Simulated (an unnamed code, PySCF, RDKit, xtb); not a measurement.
# C3H6CuF: a search for the lowest isomer

Task: start from the formula C3H6CuF, draw up candidate structures, narrow them down in stages, and characterise the one that lies lowest at 400 K.

Plan: many cheap relaxations first (GFN2-xTB), then density-functional screening, relaxation at B3LYP-D3(BJ)/def2-SVP, vibrations and a final energy. The numbers are computed, not measured.

7 further runs of the same task are left out: 2 that didn't finish, 5 set aside as unsound or not needed.

## Step 1: Possible bonding patterns

All bonding patterns within simple valence rules are listed by program: one Lewis structure each, at most two rings and one unusual centre or charged pair. O–O, O–halogen and N–halogen bonds and N–N–N chains are not drawn. That gives 13 candidates.

```tsv
label	SMILES	spin
c199	[CH2+][Cu-][C@H](C)F	singlet
c220	[CH2+][Cu-][CH2]CF	singlet
c245	CC[C@H](F)[Cu]	singlet
c264	C[C+](C)[Cu-][F]	singlet
c393	[CH3][Cu-][C+](C)F	singlet
c413	CC[CH+][Cu-][F]	singlet
c433	C[CH2][Cu-][CH+]F	singlet
c460	C[C@H]([Cu])CF	singlet
c562	[CH3][Cu-][CH+]CF	singlet
c679	C[C](C)(F)[Cu]	singlet
c717	C[C@H](F)[CH2][Cu]	singlet
c746	C[CH+][Cu-][CH2]F	singlet
c994	FCC[CH2][Cu]	singlet
```

Candidates are built by distance geometry, with a force field where one applies, in up to four conformers (letters a to d). 10 starts with atoms placed at random are added, to find patterns that the rules miss.

## Step 2: Cheap relaxation of all starts

All 42 starts are relaxed the same way. One of them, c679a (enumerated, embedded by distance geometry and UFF), in full:

The input, start.xyz:

```xyz
11
c679a
C     -0.486345     1.060582     1.216898
C     -0.177436     0.150053     0.019693
C     -1.428609    -0.511443    -0.479117
Cu     0.711424     1.455691    -1.692400
F      0.711999    -0.826692     0.370299
H     -1.210172     1.883211     0.934514
H     -0.893032     0.488839     2.051210
H      0.478181     1.533443     1.535205
H     -1.169136    -1.108483    -1.369694
H     -1.932293    -1.123460     0.298168
H     -2.191116     0.257276    -0.796143
```

The run is started by

```sh
xtb start.xyz --gfn 2 --opt
```

The program printed, shortened:

```text
* xtb version 6.7.1
[...]
          :  # basis functions                  32          :
[...]
          :  # electrons                        36          :
[...]
          :  Hamiltonian                  GFN2-xTB          :
[...]
          :  net charge                          0          :
          :  unpaired electrons                  0          :
[...]
   *** convergence criteria satisfied after 12 iterations ***
[...]
   *** GEOMETRY OPTIMIZATION CONVERGED AFTER 8 ITERATIONS ***
[...]
   *** convergence criteria satisfied after 3 iterations ***
[...]
         ::                     SUMMARY                     ::
         :::::::::::::::::::::::::::::::::::::::::::::::::::::
         :: total energy             -18.049585435668 Eh    ::
         :: gradient norm              0.000953616446 Eh/a0 ::
         :: HOMO-LUMO gap              4.522532292517 eV    ::
         ::.................................................::
         :: SCC energy               -18.184605670486 Eh    ::
         :: -> isotropic ES            0.028075564895 Eh    ::
         :: -> anisotropic ES          0.005085846598 Eh    ::
         :: -> anisotropic XC         -0.006095978402 Eh    ::
         :: -> dispersion             -0.005967688638 Eh    ::
         :: repulsion energy           0.135020234818 Eh    ::
         :: add. restraining           0.000000000000 Eh    ::
         :: total charge               0.000000000000 e     ::
         :::::::::::::::::::::::::::::::::::::::::::::::::::::
[...]
        18        2.0000           -0.3500533              -9.5254 (HOMO)
        19                         -0.1838533              -5.0029 (LUMO)
[...]
          | TOTAL ENERGY              -18.049585435668 Eh   |
          | GRADIENT NORM               0.000953616446 Eh/α |
          | HOMO-LUMO GAP               4.522532292517 eV   |
           -------------------------------------------------
[...]
```

## Step 3: The minima found

40 of the 42 relaxations converged; 9 ended on a minimum already found. 31 distinct structures remain, the lowest 22 here:

```tsv
label	start	SMILES after	spin	energy (kcal/mol)	note
c847	random	[F][CH2][CH]1[CH2][CuH]1 ‡	singlet	0.0	
c628	random	[F][CuH][CH]1[CH2][CH2]1 ‡	singlet	1.5	
c264b	drawn	[CH3][C]([CH3])[Cu][F] ‡	singlet	8.2	
c264a	drawn	[CH3][C]([CH3])[Cu][F] ‡	singlet	8.5	
c413b	drawn	[CH3][CH2][CH][Cu][F] ‡	singlet	18.5	
c164	random	[F][CH]1[CH2][CH2][CuH]1 ‡	singlet	18.8	
c778	random	[CH][C][CH3].[F][CuH2] ‡	singlet	21.8	loosely bound
c717a	drawn	C[C@H](F)[CH2][Cu]	singlet	23.5	
c199a	drawn	C[C@H](F)[CH2][Cu]	singlet	23.8	bonds changed
c994b	drawn	FCC[CH2][Cu]	singlet	27.1	
c245b	drawn	CC[C@H](F)[Cu]	singlet	28.2	
c460b	drawn	C[C@H]([Cu])CF	singlet	28.3	
c460a	drawn	C[C@H]([Cu])CF	singlet	28.5	
c679a	drawn	C[C](C)(F)[Cu]	singlet	28.5	
c245a	drawn	CC[C@H](F)[Cu]	singlet	28.6	
c220b	drawn	FCC[CH2][Cu]	singlet	29.1	bonds changed
c994a	drawn	FCC[CH2][Cu]	singlet	29.2	
c994c	drawn	FCC[CH2][Cu]	singlet	29.6	
c433a	drawn	CC[C@H](F)[Cu]	singlet	29.7	bonds changed
c746a	drawn	C[C@H]([Cu])CF	singlet	29.7	bonds changed
c220a	drawn	FCC[CH2][Cu]	singlet	30.0	bonds changed
c933	random	[CH3][CH]([F])[CH][CuH] ‡	singlet	32.0
```

‡ marks the bonded skeleton alone, with all bonds drawn single: no Lewis structure was assigned that passes a check against the bond lengths.

## Step 4: Second filter: single points

A choice of the minima (the low ones first, few conformers of a pattern, up to a cap) and the lowest that fell apart get a single point at r2SCAN-D4/def2-SVP on the tight-binding geometry, and one at HF/STO-3G for comparison. The lowest singlets are also tried as triplets at the same geometry (label ending in t). The first, c847:

The input, input.yaml:

```yaml
crystal:
  periodic: [false, false, false]
  atoms:
    - {symbol: C, position_ang: [0.400091, -1.257737, -1.028073]}
    - {symbol: C, position_ang: [-0.091367, -0.271148, 0.005579]}
    - {symbol: C, position_ang: [-1.348371, 0.283959, -0.064286]}
    - {symbol: Cu, position_ang: [0.109653, 1.635320, -0.602513]}
    - {symbol: F, position_ang: [0.245525, -2.537747, -0.537769]}
    - {symbol: H, position_ang: [0.068824, 3.024316, -1.070938]}
    - {symbol: H, position_ang: [1.469454, -1.142124, -1.239649]}
    - {symbol: H, position_ang: [-1.993173, 0.106604, -0.911095]}
    - {symbol: H, position_ang: [-0.178024, -1.203457, -1.957014]}
    - {symbol: H, position_ang: [0.401199, -0.367954, 0.975129]}
    - {symbol: H, position_ang: [-1.824291, 0.712668, 0.802668]}
basis:
  gaussian:
    orbitals: def2-SVP
magnetization:
  spin_polarized: false
  initial_magnetization: 0
hamiltonian:
  xc: {name: r2SCAN}
  dispersion: d4
scf:
  lower_state_search: off
```

The run is started by

```sh
dft run input.yaml --threads 2 --pin off --max-ram 4350MiB --events-out events.jsonl --progress --plain --runs-dir runs
```

The program printed, shortened:

```text
Warning: RAYON_NUM_THREADS=2 ignored (pool sized by the plan → 2); use --threads N
Functional definition: r2SCAN
  name "r2SCAN"
[...]
1354 factors; their error is unknown
[...]
mean field -50550.99111419 eV, -1857.7146587542 hartree, gradient 6.8e-6 eV, S^2 0.000000; 0 other end points of the search recorded, 0 dependent functions left out
reference -50550.99113219 eV, -1857.7146594157 hartree; 31, 31 occupied and 86, 86 virtual orbitals, 1354 factors
Total energy: -50551.04296968 eV, -1857.7165644081 hartree
Checks for a lower state left out: stability, starts, cluster_reference, orbital_swaps, neighbouring_geometries, increment
```

Run time: 2.9 s. Hardware: 2 threads of Arm Neoverse V1, shared host.

Relative energies in kcal/mol, each column from its lowest structure that stays in one piece:

```tsv
label	SMILES	spin	GFN2-xTB	HF/STO-3G	r2SCAN-D4/def2-SVP
c264b	[CH3][C]([CH3])[Cu][F] ‡	singlet	8.2	43.3	0.0
c264a	[CH3][C]([CH3])[Cu][F] ‡	singlet	8.5	46.3	0.7
c717a	C[C@H](F)[CH2][Cu]	singlet	23.5	1.9	1.7
c199a	C[C@H](F)[CH2][Cu]	singlet	23.8	0.0	2.4
c413b	[CH3][CH2][CH][Cu][F] ‡	singlet	18.5	39.5	10.3
c847	[F][CH2][CH]1[CH2][CuH]1 ‡	singlet	0.0	41.8	10.5
c628	[F][CuH][CH]1[CH2][CH2]1 ‡	singlet	1.5	40.2	28.9
c264bt	[CH3][C]([CH3])[Cu][F] ‡	triplet	–	–	33.9
c164	[F][CH]1[CH2][CH2][CuH]1 ‡	singlet	18.8	60.6	38.9
c717at	C[C@H](F)[CH2][Cu]	triplet	–	–	47.4
c778	[CH][C][CH3].[F][CuH2] ‡	singlet	21.8	103.7	52.6
c828	[CH3][CuH2].[CH][C][F] ‡	singlet	65.2	103.8	122.7
```

‡ marks the bonded skeleton alone, with all bonds drawn single: no Lewis structure was assigned that passes a check against the bond lengths.

## Step 5: Refinement at B3LYP-D3(BJ)/def2-SVP

6 candidates are relaxed at B3LYP-D3(BJ)/def2-SVP (chosen among the lowest in one piece). The first, c264b:

The input, input.yaml:

```yaml
crystal:
  periodic: [false, false, false]
  atoms:
    - {symbol: C, position_ang: [-1.361937, -0.414022, 0.225027]}
    - {symbol: C, position_ang: [-0.071032, -0.649747, -0.467560]}
    - {symbol: C, position_ang: [-0.123412, -1.828889, -1.365819]}
    - {symbol: Cu, position_ang: [1.421712, 0.406462, -0.235681]}
    - {symbol: F, position_ang: [2.772424, 1.378719, -0.028942]}
    - {symbol: H, position_ang: [-1.222452, -0.079637, 1.251086]}
    - {symbol: H, position_ang: [-2.036446, -1.271830, 0.187878]}
    - {symbol: H, position_ang: [-1.843628, 0.417125, -0.299843]}
    - {symbol: H, position_ang: [-1.135457, -2.065198, -1.700344]}
    - {symbol: H, position_ang: [0.553227, -1.747223, -2.213198]}
    - {symbol: H, position_ang: [0.226376, -2.674658, -0.764469]}
basis:
  gaussian:
    orbitals: def2-SVP
hamiltonian:
  xc: {name: B3LYP}
  dispersion: d3bj
scf:
  lower_state_search: off
relax:
  f_tol: 0.003
```

The run is started by

```sh
dft run input.yaml --threads 2 --pin off --max-ram 4350MiB --events-out events.jsonl --progress --plain --runs-dir runs
```

The program printed, shortened:

```text
Warning: RAYON_NUM_THREADS=2 ignored (pool sized by the plan → 2); use --threads N
[...]
Functional definition: B3LYP
  name "B3LYP"
[...]
1347 factors; integrals over basis functions are off by at most 3.9e-4 eV
[...]
mean field -50556.02150408 eV, -1857.8995221726 hartree, gradient 5.7e-6 eV, S^2 0.000000; 0 other end points of the search recorded, 0 dependent functions left out
[...]
Atom 7 at    -1.894881     0.318141    -0.378479 Å, force     0.000075     0.000618    -0.000685 eV/Å
Atom 8 at    -1.138918    -2.079886    -1.758076 Å, force     0.000309    -0.000056    -0.000024 eV/Å
Atom 9 at     0.577245    -1.715072    -2.241863 Å, force    -0.000063     0.000173     0.000219 eV/Å
Atom 10 at     0.233916    -2.662796    -0.793678 Å, force    -0.000086     0.000542    -0.000144 eV/Å
Dipole moment:    -1.192657    -0.824753    -0.195111 e Å
Checks for a lower state left out: stability, starts, cluster_reference, orbital_swaps, neighbouring_geometries, increment
```

Run time: 35 s. Hardware: 2 threads of Arm Neoverse V1, shared host.

Energy change by step (eV): 0.0000, -0.0912, -0.1218, -0.1227, -0.1229, -0.1233, -0.1236, -0.1237, -0.1237, -0.1237, -0.1237.

After the run. Bond lengths: C1–C2 1.481 Å, C2–C3 1.481 Å, C2–Cu4 1.826 Å, Cu4–F5 1.756 Å, C1–H6 1.099 Å, C1–H7 1.105 Å, C1–H8 1.112 Å, C3–H9 1.106 Å, C3–H10 1.099 Å, C3–H11 1.112 Å. Some angles: C1–C2–C3 114.5°, C1–C2–Cu4 122.7°, C3–C2–Cu4 122.7°, C2–Cu4–F5 180.0°, C2–C1–H6 113.8°, C2–C1–H7 114.7°, C2–C1–H8 103.9°, C2–C3–H9 114.7°, C2–C3–H10 113.8°, C2–C3–H11 103.9°.

## Step 6: Ranking at B3LYP-D3(BJ)/def2-SVP

```tsv
label	spin	r2SCAN-D4/def2-SVP (kcal/mol)	B3LYP-D3(BJ)/def2-SVP, relaxed (kcal/mol)	time	note
c717a	singlet	1.7	0.0	26 s	
c199a	singlet	2.4	0.7	23 s	
c264a	singlet	0.7	8.4	68 s	same minimum as c264b
c264b	singlet	0.0	8.4	35 s	
c847	singlet	10.5	11.8	42 s	
c413b	singlet	10.3	18.0	45 s
```

c717a: Bond lengths: C1–C2 1.518 Å, C2–C3 1.512 Å, C3–Cu4 1.920 Å, C2–F5 1.403 Å, C1–H6 1.101 Å, C1–H7 1.102 Å, C1–H8 1.101 Å, C2–H9 1.109 Å, C3–H10 1.102 Å, C3–H11 1.102 Å. Some angles: C1–C2–C3 114.8°, C1–C2–F5 108.0°, C3–C2–F5 109.5°, C2–C3–Cu4 110.4°, C1–C2–H9 108.9°, C3–C2–H9 109.8°, F5–C2–H9 105.3°, C2–C1–H6 110.7°, C2–C1–H7 110.0°, C2–C1–H8 110.6°.

c199a: Bond lengths: C1–C2 1.513 Å, C2–C3 1.521 Å, C1–Cu4 1.917 Å, C2–F5 1.409 Å, C1–H6 1.102 Å, C1–H7 1.104 Å, C2–H8 1.105 Å, C3–H9 1.101 Å, C3–H10 1.102 Å, C3–H11 1.101 Å. Some angles: C1–C2–C3 114.3°, C1–C2–F5 109.8°, C3–C2–F5 106.9°, C2–C1–Cu4 109.5°, C1–C2–H8 109.8°, C3–C2–H8 109.6°, F5–C2–H8 106.0°, C2–C1–H6 111.2°, C2–C1–H7 111.5°, Cu4–C1–H6 109.2°.

c264a: Bond lengths: C1–C2 1.481 Å, C2–C3 1.481 Å, C2–Cu4 1.826 Å, Cu4–F5 1.756 Å, C1–H6 1.099 Å, C1–H7 1.112 Å, C1–H8 1.105 Å, C3–H9 1.105 Å, C3–H10 1.112 Å, C3–H11 1.099 Å. Some angles: C1–C2–C3 114.5°, C1–C2–Cu4 122.7°, C3–C2–Cu4 122.8°, C2–Cu4–F5 179.9°, C2–C1–H6 113.8°, C2–C1–H7 103.9°, C2–C1–H8 114.7°, C2–C3–H9 114.7°, C2–C3–H10 103.9°, C2–C3–H11 113.8°.

c264b: Bond lengths: C1–C2 1.481 Å, C2–C3 1.481 Å, C2–Cu4 1.826 Å, Cu4–F5 1.756 Å, C1–H6 1.099 Å, C1–H7 1.105 Å, C1–H8 1.112 Å, C3–H9 1.106 Å, C3–H10 1.099 Å, C3–H11 1.112 Å. Some angles: C1–C2–C3 114.5°, C1–C2–Cu4 122.7°, C3–C2–Cu4 122.7°, C2–Cu4–F5 180.0°, C2–C1–H6 113.8°, C2–C1–H7 114.7°, C2–C1–H8 103.9°, C2–C3–H9 114.7°, C2–C3–H10 113.8°, C2–C3–H11 103.9°.

## Step 7: Vibrations and thermal terms

The lowest few in one piece go on as finalists (c847, c413b drop out). Harmonic vibrations at B3LYP-D3(BJ)/def2-SVP test each finalist and give the zero-point energy and the thermal terms. The first, c717a:

The input, input.yaml:

```yaml
crystal:
  periodic: [false, false, false]
  atoms:
    - {symbol: C, position_ang: [0.918914, -1.204139, -0.099250]}
    - {symbol: C, position_ang: [-0.096545, -1.981140, 0.718752]}
    - {symbol: C, position_ang: [-0.963996, -1.133629, 1.621414]}
    - {symbol: Cu, position_ang: [-2.183431, -0.078888, 0.579105]}
    - {symbol: F, position_ang: [-0.908599, -2.702882, -0.169141]}
    - {symbol: H, position_ang: [1.632690, -0.684979, 0.559168]}
    - {symbol: H, position_ang: [0.405906, -0.449346, -0.717162]}
    - {symbol: H, position_ang: [1.479643, -1.879773, -0.762732]}
    - {symbol: H, position_ang: [0.435229, -2.747735, 1.319165]}
    - {symbol: H, position_ang: [-1.580079, -1.760221, 2.286452]}
    - {symbol: H, position_ang: [-0.350330, -0.461200, 2.242432]}
basis:
  gaussian:
    orbitals: def2-SVP
hamiltonian:
  xc: {name: B3LYP}
  dispersion: d3bj
scf:
  lower_state_search: off
phonons: {}
```

The run is started by

```sh
dft run input.yaml --threads 2 --pin off --max-ram 4350MiB --events-out events.jsonl --progress --plain --runs-dir runs
```

The program printed, shortened:

```text
Warning: RAYON_NUM_THREADS=2 ignored (pool sized by the plan → 2); use --threads N
[... 2 set-up lines as earlier in the session ...]
[...]
1344 factors; integrals over basis functions are off by at most 2.1e-4 eV
[...]
mean field -50556.49356643 eV, -1857.9168701441 hartree, gradient 3.2e-6 eV, S^2 0.000000; 0 other end points of the search recorded, 0 dependent functions left out
[...]
Atom 10 at    -0.350330    -0.461200     2.242432 Å, force    -0.000471    -0.000054     0.000414 eV/Å
Dipole moment:    -0.097432     0.424467     0.010907 e Å
Vibrations: 59.30 126.97 231.52 345.48 405.15 470.27 611.41 671.16 831.48 944.31 977.07 997.69 1118.05 1175.24 1192.10 1332.30 1359.23 1397.05 1421.83 1455.92 1462.81 2977.61 3030.47 3051.46 3111.15 3117.24 3128.92 cm⁻¹, zero-point energy 2.293905 eV
Checks for a lower state left out: stability, starts, cluster_reference, orbital_swaps, neighbouring_geometries, increment
```

It took 3.2 min on 2 threads of Arm Neoverse V1, shared host.

## Step 8: Zero-point energy and free-energy terms

At 400 K and 1 atm, ideal gas, rigid rotor and harmonic oscillator:

```tsv
label	SMILES	spin	point group	lowest mode (cm⁻¹)	zero-point (kcal/mol)	G − E (kcal/mol)
c717a	C[C@H](F)[CH2][Cu]	singlet	C1	59	52.9	24.0
c199a	C[C@H](F)[CH2][Cu]	singlet	C1	61	53.0	24.1
c264b	[CH3][C]([CH3])[Cu][F] ‡	singlet	C2	82	50.6	21.1
```

Chiral structures get −RT ln 2 for their mirror image.

‡ marks the bonded skeleton alone, with all bonds drawn single: no Lewis structure was assigned that passes a check against the bond lengths.

## Step 9: The final energy

Each finalist gets a single point at CCSD(T)/def2-SVP + MP2/def2-TZVPP - MP2/def2-SVP.

c717a, CCSD(T)/def2-SVP:

The input, input.yaml:

```yaml
crystal:
  periodic: [false, false, false]
  atoms:
    - symbol: C
      position_ang: [0.918914, -1.204139, -0.099250]
    - symbol: C
      position_ang: [-0.096545, -1.981140, 0.718752]
    - symbol: C
      position_ang: [-0.963996, -1.133629, 1.621414]
    - symbol: Cu
      position_ang: [-2.183431, -0.078888, 0.579105]
    - symbol: F
      position_ang: [-0.908599, -2.702882, -0.169141]
    - symbol: H
      position_ang: [1.632690, -0.684979, 0.559168]
    - symbol: H
      position_ang: [0.405906, -0.449346, -0.717162]
    - symbol: H
      position_ang: [1.479643, -1.879773, -0.762732]
    - symbol: H
      position_ang: [0.435229, -2.747735, 1.319165]
    - symbol: H
      position_ang: [-1.580079, -1.760221, 2.286452]
    - symbol: H
      position_ang: [-0.350330, -0.461200, 2.242432]
basis:
  gaussian: {orbitals: def2-SVP}
magnetization: {spin_polarized: false}
correlation: {method: ccsd_t, frozen_orbitals: {F: 1, Cu: 5, C: 1, H: 0}}
```

The run is started by

```sh
dft run input.yaml --threads 2 --pin off --max-ram 4350MiB --events-out events.jsonl --progress --plain --runs-dir runs
```

The program printed, shortened:

```text
Warning: RAYON_NUM_THREADS=2 ignored (pool sized by the plan → 2); use --threads N
Functional definition: HF
  name "HF"
[...]
1228 factors; integrals over basis functions are off by at most 9.6e-4 eV
[...]
mean field -50478.08354708 eV, -1855.0353550814 hartree, gradient 3.0e-6 eV, S^2 0.000000; 1 other end points of the search recorded, 0 dependent functions left out
9 core orbitals not correlated: weight in the atoms' cores, before any rotation towards them, 1.000 or more for the frozen orbitals, at most 0.000 for the correlated occupied ones
reference -50478.08354708 eV, -1855.0353550814 hartree; 22, 22 occupied and 86, 86 virtual orbitals, 1228 factors
second order -27.42122292 eV of doubles, -0.00000000 eV of singles
cycle   1  -26.08990821 eV  change     1.3e0 eV  update   1.9e-1
[...]
cycle  15  -27.35247503 eV  change   -2.0e-5 eV  update   2.2e-5
perturbative correction -0.93733627 eV, -0.0344464725 hartree
Total energy: -50506.37335838 eV, -1856.0749864712 hartree
```

Wall time 34 s (2 threads of Arm Neoverse V1, shared host); peak memory 0.77 GiB.

## Step 10: c717a at MP2/def2-TZVPP

input.yaml: that of step 9 with these lines changed.

```diff
@@ -26,4 +26,6 @@
 basis:
-  gaussian: {orbitals: def2-SVP}
-magnetization: {spin_polarized: false}
-correlation: {method: ccsd_t, frozen_orbitals: {F: 1, Cu: 5, C: 1, H: 0}}
+  gaussian:
+    orbitals: def2-TZVPP
+correlation:
+  method: mp2
+  frozen_orbitals: {F: 1, Cu: 5, C: 1, H: 0}
```

The run is started by

```sh
dft run input.yaml --threads 2 --pin off --max-ram 4350MiB --events-out events.jsonl --progress --plain --runs-dir runs
```

The program printed, shortened:

```text
Warning: RAYON_NUM_THREADS=2 ignored (pool sized by the plan → 2); use --threads N
[... 2 set-up lines as earlier in the session ...]
[...]
1689 factors; integrals over basis functions are off by at most 7.4e-4 eV
[...]
mean field -50491.27202138 eV, -1855.5200225723 hartree, gradient 1.8e-6 eV, S^2 0.000000; 1 other end points of the search recorded, 0 dependent functions left out
9 core orbitals not correlated: weight in the atoms' cores, before any rotation towards them, 1.000 or more for the frozen orbitals, at most 0.000 for the correlated occupied ones
reference -50491.27202138 eV, -1855.5200225723 hartree; 22, 22 occupied and 241, 241 virtual orbitals, 1689 factors
second order -44.84227647 eV of doubles, -0.00000000 eV of singles
Total energy: -50536.11429785 eV, -1857.1679458373 hartree
```

Run time: 11 s. Hardware: 2 threads of Arm Neoverse V1, shared host; peak memory 0.79 GiB.

## Step 11: c199a at CCSD(T)/def2-SVP

The input, input.yaml:

```yaml
crystal:
  periodic: [false, false, false]
  atoms:
    - {symbol: C, position_ang: [-0.830990, -0.313977, 0.791853]}
    - {symbol: C, position_ang: [0.354625, -1.030167, 0.182450]}
    - {symbol: C, position_ang: [0.510878, -0.819911, -1.316059]}
    - {symbol: Cu, position_ang: [-1.282465, -1.132531, 2.466009]}
    - {symbol: F, position_ang: [0.233728, -2.418285, 0.391709]}
    - {symbol: H, position_ang: [-0.609188, 0.752333, 0.957729]}
    - {symbol: H, position_ang: [-1.724162, -0.391496, 0.148183]}
    - {symbol: H, position_ang: [1.282501, -0.723179, 0.698131]}
    - {symbol: H, position_ang: [0.661789, 0.246920, -1.542221]}
    - {symbol: H, position_ang: [-0.395120, -1.161264, -1.841488]}
    - {symbol: H, position_ang: [1.373208, -1.385930, -1.702132]}
basis:
  gaussian:
    orbitals: def2-SVP
correlation:
  method: ccsd_t
  frozen_orbitals: {F: 1, Cu: 5, C: 1, H: 0}
```

The run is started by

```sh
dft run input.yaml --threads 2 --pin off --max-ram 4350MiB --events-out events.jsonl --progress --plain --runs-dir runs
```

The program printed, shortened:

```text
Warning: RAYON_NUM_THREADS=2 ignored (pool sized by the plan → 2); use --threads N
[... 2 set-up lines as earlier in the session ...]
[...]
1228 factors; integrals over basis functions are off by at most 1.3e-3 eV
[...]
mean field -50478.10098685 eV, -1855.0359959809 hartree, gradient 2.8e-6 eV, S^2 0.000000; 0 other end points of the search recorded, 0 dependent functions left out
9 core orbitals not correlated: weight in the atoms' cores, before any rotation towards them, 1.000 or more for the frozen orbitals, at most 0.000 for the correlated occupied ones
reference -50478.10098685 eV, -1855.0359959809 hartree; 22, 22 occupied and 86, 86 virtual orbitals, 1228 factors
second order -27.38501313 eV of doubles, -0.00000000 eV of singles
cycle   1  -26.06696140 eV  change     1.3e0 eV  update   1.8e-1
[...]
cycle  15  -27.32113301 eV  change   -2.1e-5 eV  update   3.1e-5
perturbative correction -0.93011618 eV, -0.0341811393 hartree
Total energy: -50506.35223605 eV, -1856.0742102396 hartree
```

Run time: 33 s. Hardware: 2 threads of Arm Neoverse V1, shared host; peak memory 0.77 GiB.

(Part 1 of 2 ends here.)
